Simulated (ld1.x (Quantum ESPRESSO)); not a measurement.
# Lu: generating and testing an ultrasoft potential

Do these settings give a usable potential? It is generated, then checked for transferability, scattering, ghosts and hardness.

The numbers are computed with ld1.x (Quantum ESPRESSO) 7.5 (PBEsol, scalar-relativistic, spin-unpolarised reference atom).

**1. Starting point**

The settings as typed:

```
element                 : lutetium (Lu, Z = 71)
type                    : ultrasoft
frozen core             : [Kr]
valence charge          : 35
reference configuration : 4d10 4f14 5s2 5p6 5d1 6s0 6p0 (charge +2)
partial waves           : 5s (bound): rcut 1.80, rcutus 2.15 bohr; 6s (bound, empty): rcut 1.80, rcutus 2.15 bohr; 5p (bound): rcut 2.45, rcutus 2.60 bohr; 6p (bound, empty): rcut 2.45, rcutus 2.60 bohr; 4d (bound): rcut 1.00, rcutus 1.10 bohr; 5d (bound): rcut 1.00, rcutus 1.10 bohr; 4f (bound): rcut 0.95, rcutus 1.20 bohr; 4f channel at -1.1 Ry: rcut 0.95, rcutus 1.20 bohr
local potential         : all-electron potential smoothed inside 0.95 bohr (lloc = -2)
core correction         : not asked for
augmentation charge     : PSQ, radius 0.80 bohr
```

The nodes and maxima of the atom's own shells, from an earlier all-electron run, set the scale for the radii.

All-electron outer shells of the reference configuration (PBEsol, scalar-relativistic, ld1.x):

```json
{"shell": "4s", "level (eV)": "-499.86", "outermost node (bohr)": "0.25", "outermost maximum (bohr)": "0.44"}
{"shell": "4p", "level (eV)": "-372.50", "outermost node (bohr)": "0.25", "outermost maximum (bohr)": "0.47"}
{"shell": "4d", "level (eV)": "-206.45", "outermost node (bohr)": "0.23", "outermost maximum (bohr)": "0.48"}
{"shell": "5s", "level (eV)": "-75.80", "outermost node (bohr)": "0.57", "outermost maximum (bohr)": "1.04"}
{"shell": "5p", "level (eV)": "-46.36", "outermost node (bohr)": "0.61", "outermost maximum (bohr)": "1.19"}
{"shell": "4f", "level (eV)": "-24.34", "outermost node (bohr)": "–", "outermost maximum (bohr)": "0.47"}
{"shell": "6s", "level (eV)": "-16.30", "outermost node (bohr)": "1.40", "outermost maximum (bohr)": "2.75"}
{"shell": "5d", "level (eV)": "-15.01", "outermost node (bohr)": "0.68", "outermost maximum (bohr)": "1.73"}
{"shell": "6p", "level (eV)": "-11.19", "outermost node (bohr)": "1.68", "outermost maximum (bohr)": "3.49"}
```

**2. The generation run**

The input, Lu.in:

```
 &input
   title='Lu', zed=71., rel=1, dft='PBESOL', iswitch=3,
   config='[Xe] 4f14 5d1 6s0 6p0',
   nld=4, rlderiv=2.85, eminld=-17.0, emaxld=5.0, deld=0.04
 /
 &inputp
   pseudotype=3, tm=.true., lloc=-2, rcloc=0.95,
   nlcc=.false.,
   which_augfun='PSQ', rmatch_augfun=0.80,
   file_pseudopw='Lu.UPF', file_wfcaegen='ae.wfc', file_wfcncgen='nc.wfc', file_beta='beta', file_chi='chi', file_wfcusgen='us.wfc'
 /
8
5S  1  0   2.00   0.00  1.80  2.15  0.0
6S  2  0   0.00   0.00  1.80  2.15  0.0
5P  2  1   6.00   0.00  2.45  2.60  0.0
6P  3  1   0.00   0.00  2.45  2.60  0.0
4D  3  2  10.00   0.00  1.00  1.10  0.0
5D  4  2   1.00   0.00  1.00  1.10  0.0
4F  4  3  14.00   0.00  0.95  1.20  0.0
4F  4  3   0.00  -1.10  0.95  1.20  0.0
 &test
   configts(1)='4d10 4f14 5s2 5p6 5d1 6s0 6p0'
 /
```

Command:

```
ld1.x < Lu.in > Lu.out
```

What the program wrote to Lu.out (without the banner and most projector matrices):

```text
     Program LD1 v.7.5
     --------------------------- All-electron run ----------------------------

     Lu
     scalar relativistic calculation

     atomic number is 71.00
     dft =PBESOL   lsd =0 sic =0 latt =0  beta=0.20 tr2=1.0E-14
     Exchange-correlation= PBESOL
                           (   1   4  10   8   0   0   0)
     mesh =1271 r(mesh) = 100.71756 a.u. xmin = -7.00 dx = 0.01250
     1 Ry =  13.60569312 eV, c = 137.03599908

     n l     nl                  e(Ry)          e(Ha)          e(eV)
     1 0     1S 1( 2.00)     -4647.8438     -2323.9219    -63237.1358
     2 0     2S 1( 2.00)      -792.0895      -396.0448    -10776.9269
     2 1     2P 1( 6.00)      -696.9985      -348.4992     -9483.1471
     3 0     3S 1( 2.00)      -180.3214       -90.1607     -2453.3970
     3 1     3P 1( 6.00)      -151.7918       -75.8959     -2065.2333
     4 0     4S 1( 2.00)       -36.7392       -18.3696      -499.8623
     4 1     4P 1( 6.00)       -27.3781       -13.6891      -372.4985
     3 2     3D 1(10.00)      -117.5416       -58.7708     -1599.2352
     5 0     5S 1( 2.00)        -5.5715        -2.7857       -75.8041
     5 1     5P 1( 6.00)        -3.4071        -1.7036       -46.3562
     4 2     4D 1(10.00)       -15.1739        -7.5869      -206.4513
     4 3     4F 1(14.00)        -1.7886        -0.8943       -24.3350
     5 2     5D 1( 1.00)        -1.1034        -0.5517       -15.0128
     6 0     6S 1( 0.00)        -1.1981        -0.5991       -16.3012
     6 1     6P 1( 0.00)        -0.8226        -0.4113       -11.1919

     final scf error:  3.0E-16 reached in  36 iterations

     Etot =  -29116.254984 Ry,  -14558.127492 Ha, -396146.830207 eV

     Ekin =   31816.986529 Ry,   15908.493264 Ha,  432892.154811 eV
     Encl =  -71690.056779 Ry,  -35845.028389 Ha, -975392.912499 eV
     Eh   =   11347.535121 Ry,    5673.767561 Ha,  154391.080560 eV
     Exc  =    -590.719856 Ry,    -295.359928 Ha,   -8037.153079 eV

     normalization and overlap integrals

     s(1S/1S) =  1.000000  <r> =   0.0193  <r2> =    0.0005  r(max) =   0.0121
     s(2S/2S) =  1.000000  <r> =   0.0818  <r2> =    0.0079  r(max) =   0.0689
     s(2P/2P) =  1.000000  <r> =   0.0729  <r2> =    0.0065  r(max) =   0.0564
     s(3S/3S) =  1.000000  <r> =   0.2127  <r2> =    0.0517  r(max) =   0.1969
     s(3P/3P) =  1.000000  <r> =   0.2124  <r2> =    0.0523  r(max) =   0.1920
     s(4S/4S) =  1.000000  <r> =   0.4780  <r2> =    0.2581  r(max) =   0.4437
     s(4P/4P) =  1.000000  <r> =   0.5080  <r2> =    0.2937  r(max) =   0.4664
     s(3D/3D) =  1.000000  <r> =   0.1925  <r2> =    0.0435  r(max) =   0.1572
     s(5S/5S) =  1.000000  <r> =   1.1705  <r2> =    1.5430  r(max) =   1.0380
     s(5P/5P) =  1.000000  <r> =   1.3876  <r2> =    2.1895  r(max) =   1.1910
     s(4D/4D) =  1.000000  <r> =   0.5477  <r2> =    0.3483  r(max) =   0.4782
     s(4F/4F) =  1.000000  <r> =   0.7219  <r2> =    0.6905  r(max) =   0.4664
     s(5D/5D) =  1.000000  <r> =   2.2507  <r2> =    5.9895  r(max) =   1.7329
     s(6S/6S) =  1.000000  <r> =   3.1161  <r2> =   10.8859  r(max) =   2.7520
     s(6P/6P) =  1.000000  <r> =   3.9262  <r2> =   17.2826  r(max) =   3.4897

     ------------------------ End of All-electron run ------------------------

     --------------------- Generating US pseudopotential ---------------------

      Generating local potential from pseudized AE potential:
      Matching radius rcloc =   0.9500
      Enforcing V''(0)=0 (lloc=-2)

      Local pseudo, rcloc= 0.939 Estimated cut-off energy=    35.95 Ry
      Wfc-us  5S rcutus= 2.143  Estimated cut-off energy=    12.40 Ry
      Wfc-us  6S rcutus= 2.143  Estimated cut-off energy=    25.43 Ry
      Wfc-us  5P rcutus= 2.618  Estimated cut-off energy=    12.85 Ry
      Wfc-us  6P rcutus= 2.618  Estimated cut-off energy=    24.31 Ry
      Wfc-us  4D rcutus= 1.091  Estimated cut-off energy=   105.35 Ry
      Wfc-us  5D rcutus= 1.091  Estimated cut-off energy=    86.34 Ry
      Wfc-us  4F rcutus= 1.206  Estimated cut-off energy=   109.72 Ry
      Wfc-us  4F rcutus= 1.206  Estimated cut-off energy=   123.28 Ry

     Q pseudized with Bessel functions
     Expected ecutrho=     846.5466 due to l1=  2   l2=  3

     ------------------- End of pseudopotential generation -------------------

     [... the all-electron block is printed once more ...]


     Computing logarithmic derivative in   2.83939
     Computing logarithmic derivative in   2.83939
     Computing the partial wave expansion
     R is outside the sphere for l=    0 j= 0.00
     R is outside the sphere for l=    0 j= 0.00
     R is outside the sphere for l=    1 j= 0.00
     R is outside the sphere for l=    1 j= 0.00
     R is outside the sphere for l=    2 j= 0.00
     R is outside the sphere for l=    2 j= 0.00
     R is outside the sphere for l=    3 j= 0.00
     R is outside the sphere for l=    3 j= 0.00

     ---------------------- Testing the pseudopotential ----------------------

     Lu
     scalar relativistic calculation

     atomic number is 71.00   valence charge is 35.00
     dft =PBESOL   lsd =0 sic =0 latt =0  beta=0.20 tr2=1.0E-14
     mesh =1271 r(mesh) = 100.71756 xmin = -7.00 dx = 0.01250

     n l     nl             e AE (Ry)        e PS (Ry)    De AE-PS (Ry)
     3 2     4D   1(10.00)      -15.17389      -15.17384       -0.00006
     4 3     4F   1(14.00)       -1.78859       -1.78855       -0.00004
     1 0     5S   1( 2.00)       -5.57150       -5.57147       -0.00003
     2 1     5P   1( 6.00)       -3.40712       -3.40709       -0.00002
     4 2     5D   1( 1.00)       -1.10342       -1.10335       -0.00007
     2 0     6S   1( 0.00)       -1.19811       -1.19811       -0.00000
     3 1     6P   1( 0.00)       -0.82259       -0.82259       -0.00000

     eps = 6.1E-16  iter =  6

     Etot =  -29116.254984 Ry,  -14558.127492 Ha, -396146.830207 eV
     Etotps = -1413.093013 Ry,    -706.546506 Ha,  -19226.109884 eV

     Ekin =     187.852817 Ry,      93.926408 Ha,    2555.867777 eV
     Encl =   -3045.185514 Ry,   -1522.592757 Ha,  -41431.859609 eV
     Ehrt =    1231.355463 Ry,     615.677731 Ha,   16753.444554 eV
     Ecxc =     -87.631654 Ry,     -43.815827 Ha,   -1192.289392 eV
     Epseu=     300.515876 Ry,     150.257938 Ha,    4088.726786 eV

     ---------------------- End of pseudopotential test ----------------------
```

It took 9 s on 1 thread of AMD EPYC 7R43, shared host. This counts the later configuration tests of the new file too.

All-electron and pseudo partial waves u(r) = r·R(r), from the program's wave files:

| r (bohr) | 4f AE | 4f PS | 5d AE | 5d PS |
| --- | --- | --- | --- | --- |
| 0.130 | 0.2487 | 0.0025 | 0.1853 | -0.0001 |
| 0.260 | 0.8400 | 0.0351 | -0.0934 | 0.0005 |
| 0.390 | 1.1529 | 0.1440 | -0.2829 | 0.0088 |
| 0.520 | 1.1800 | 0.3371 | -0.2247 | 0.0379 |
| 0.650 | 1.0754 | 0.5553 | -0.0503 | 0.1009 |
| 0.780 | 0.9332 | 0.7065 | 0.1431 | 0.2007 |
| 0.910 | 0.7930 | 0.7354 | 0.3138 | 0.3251 |
| 1.040 | 0.6682 | 0.6640 | 0.4499 | 0.4501 |
| 1.170 | 0.5615 | 0.5615 | 0.5512 | 0.5512 |
| 1.300 | 0.4719 | 0.4719 | 0.6222 | 0.6222 |
| 1.430 | 0.3972 | 0.3972 | 0.6683 | 0.6683 |
| 1.560 | 0.3350 | 0.3350 | 0.6945 | 0.6945 |
| 1.690 | 0.2832 | 0.2832 | 0.7052 | 0.7052 |
| 1.820 | 0.2399 | 0.2399 | 0.7037 | 0.7037 |
| 1.950 | 0.2037 | 0.2037 | 0.6931 | 0.6931 |
| 2.080 | 0.1732 | 0.1732 | 0.6756 | 0.6756 |
| 2.210 | 0.1476 | 0.1476 | 0.6530 | 0.6530 |
| 2.340 | 0.1259 | 0.1259 | 0.6269 | 0.6269 |
| 2.470 | 0.1076 | 0.1076 | 0.5984 | 0.5984 |
| 2.600 | 0.0920 | 0.0920 | 0.5685 | 0.5685 |
| 2.730 | 0.0788 | 0.0788 | 0.5377 | 0.5377 |
| 2.860 | 0.0675 | 0.0675 | 0.5068 | 0.5068 |
| 2.990 | 0.0579 | 0.0579 | 0.4761 | 0.4761 |
| 3.120 | 0.0497 | 0.0497 | 0.4460 | 0.4460 |
| 3.250 | 0.0427 | 0.0427 | 0.4167 | 0.4167 |
| 3.380 | 0.0367 | 0.0367 | 0.3883 | 0.3883 |

[end of part 1 of 2]
